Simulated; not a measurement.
Task: a rigid torsion scan of C3H5BrO, SMILES C=C(Br)CO, with the program's Python interface. Give the script and its output. Use (for the species named): CAM-B3LYP, def2-SVP basis, multiplicity 1.

```xyz
10

C    -0.9437    0.5391    1.1489
C     0.1161    0.2166    0.4830
Br    1.7620    0.9082    0.9519
C     0.2121   -0.7552   -0.6547
O     0.5113   -0.1293   -1.8821
H    -0.9647    1.3109    1.9555
H    -1.9368    0.1887    0.8645
H    -0.8078   -1.2029   -0.8118
H     0.8493   -1.5620   -0.4125
H     1.2852    0.4346   -1.6398
```

Script `torsion.py`:
```python
'''Rigid torsion scan of C3H5BrO.'''

import dft
from ase import Atoms

atoms = Atoms(['C', 'C', 'Br', 'C', 'O', 'H', 'H', 'H', 'H', 'H'], positions=[
    [-0.9437, 0.5391, 1.1489],
    [0.1161, 0.2166, 0.483],
    [1.762, 0.9082, 0.9519],
    [0.2121, -0.7552, -0.6547],
    [0.5113, -0.1293, -1.8821],
    [-0.9647, 1.3109, 1.9555],
    [-1.9368, 0.1887, 0.8645],
    [-0.8078, -1.2029, -0.8118],
    [0.8493, -1.562, -0.4125],
    [1.2852, 0.4346, -1.6398],
])

# start the scan from a relaxed geometry
first = dft.Crystal.molecule_from_ase(atoms).calculation()
first = first.basis(gaussian='def2-SVP')
first = first.functional('cam_b3lyp')
first = first.relax(force_tolerance=0.02, max_steps=80)
atoms.positions = first.run(threads=1, backend='cpu').report['positions_ang']

start = atoms.get_dihedral(0, 1, 3, 4)
energies = {}
for turn in range(0, 360, 30):
    turned = atoms.copy()
    turned.set_dihedral(0, 1, 3, 4, start + turn, indices=[3, 4, 7, 8, 9])
    calculation = dft.Crystal.molecule_from_ase(turned).calculation()
    calculation = calculation.basis(gaussian='def2-SVP')
    calculation = calculation.functional('cam_b3lyp')
    energies[round((start + turn) % 360)] = calculation.run(threads=1, backend='cpu').report['free_energy_ev']
floor = min(energies.values())
print('dihedral C0-C1-C3-O4 (deg)   E - E(min) (kcal/mol)')
for angle, e in sorted(energies.items()):
    print(f'{angle:8d} {23.060548 * (e - floor):14.3f}  ' + '#' * int(30 * (e - floor) / max(max(energies.values()) - floor, 1e-9)))
```

Running `python torsion.py` prints:
```text
dihedral C0-C1-C3-O4 (deg)   E - E(min) (kcal/mol)
       3          0.000
      33          1.341  #######
      63          3.957  ######################
      93          2.476  ##############
     123          0.475  ##
     153          2.831  ################
     183          4.788  ###########################
     213          2.622  ##############
     243          1.511  ########
     273          3.666  ####################
     303          5.273  ##############################
     333          3.121  #################
```

The scan is rigid and the energies are electronic, in a modest basis. With rigid groups the curve can differ much from the relaxed path, the start wasn't checked as a minimum of this torsion, and equivalent turns needn't return to the same energy. Hardware and time: 4.1 min on 1 thread of Intel(R) Xeon(R) Platinum 8259CL CPU @ 2.50GHz (Skylake/Cascade Lake), on a shared host, peak memory 0.41 GiB.
